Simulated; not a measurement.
# CrSBr: the cost of one run

Method: DFT PBE, scalar-relativistic, plane waves, PAW.

### Step 1. The system as given

Symmetry: Pmmn, No. 59, orthorhombic system. Conventional cell: a = 3.500 Å, b = 4.750 Å, c = 7.940 Å, α = 90.00°, β = 90.00°, γ = 90.00°. Around Cr (site symmetry mm2) lie 4 S at 2.32 to 2.41 Å and 2 Br at 2.43 Å. Around S (site symmetry mm2) lie 4 Cr at 2.32 to 2.41 Å. Around Br (site symmetry mm2) lie 2 Cr at 2.43 Å.

Structure file:

```cif
data_structure
_symmetry_space_group_name_H-M 'Pmmn:1'
_symmetry_Int_Tables_number 59
_cell_length_a 3.5000
_cell_length_b 4.7500
_cell_length_c 7.9400
_cell_angle_alpha 90.000
_cell_angle_beta 90.000
_cell_angle_gamma 90.000
_cell_volume 132.00
loop_
_atom_site_label
_atom_site_type_symbol
_atom_site_symmetry_multiplicity
_atom_site_Wyckoff_symbol
_atom_site_fract_x
_atom_site_fract_y
_atom_site_fract_z
_atom_site_occupancy
Cr1 Cr 2 b 0.50000 0.00000 0.87874 1
S1 S 2 a 0.50000 0.50000 0.92950 1
Br1 Br 2 a 0.00000 0.00000 0.66596 1
```

The structure rests on an entry of the Materials Project (structure only); cell or positions may have been set otherwise for this series.

### Step 2. Relaxing cell and atoms: CrSBr, moments −++−

Contents of input.yaml:

```yaml
crystal:
  lattice:
    - [3.5, 0.0, 0.0]
    - [0.0, 4.75, 0.0]
    - [0.0, 0.0, 15.88]
  atoms:
    - { symbol: Cr, position: [0.5, 0.0, 0.4393717], spin: -3.0 }
    - { symbol: Cr, position: [0.5, 0.0, 0.9393717], spin: 3.0 }
    - { symbol: Cr, position: [0.0, 0.5, 0.0606283], spin: 3.0 }
    - { symbol: Cr, position: [0.0, 0.5, 0.5606283], spin: -3.0 }
    - { symbol: S, position: [0.5, 0.5, 0.464750715] }
    - { symbol: S, position: [0.5, 0.5, 0.964750715] }
    - { symbol: S, position: [0.0, 0.0, 0.035249285] }
    - { symbol: S, position: [0.0, 0.0, 0.535249285] }
    - { symbol: Br, position: [0.0, 0.0, 0.33297893] }
    - { symbol: Br, position: [0.0, 0.0, 0.83297893] }
    - { symbol: Br, position: [0.5, 0.5, 0.16702107] }
    - { symbol: Br, position: [0.5, 0.5, 0.66702107] }
magnetization:
  spin_polarized: true
scf:
  occupations: { method: gaussian, width: 0.02 }
output:
  forces: true
  stress: true
  populations: true
  write_density: true
  write_potential: true
  elf: true
  volumetric_format: npy
hamiltonian:
  xc: pbe
relax:
  f_tol: 0.01
  cell: { stress_tol: 0.05 }
kpoints:
  mp_grid: { grid: [10, 8, 2] }
```

Command:

```
$ dft run input.yaml --threads 4 --pin off --max-ram 10240MiB --backend cpu --events-out ev --progress --plain --runs-dir out
```

**Question.** How long does this run take on 4 threads of Arm Neoverse N1, shared host, and how much memory does it need?

About 11 min, with a peak of 2.1 GiB.
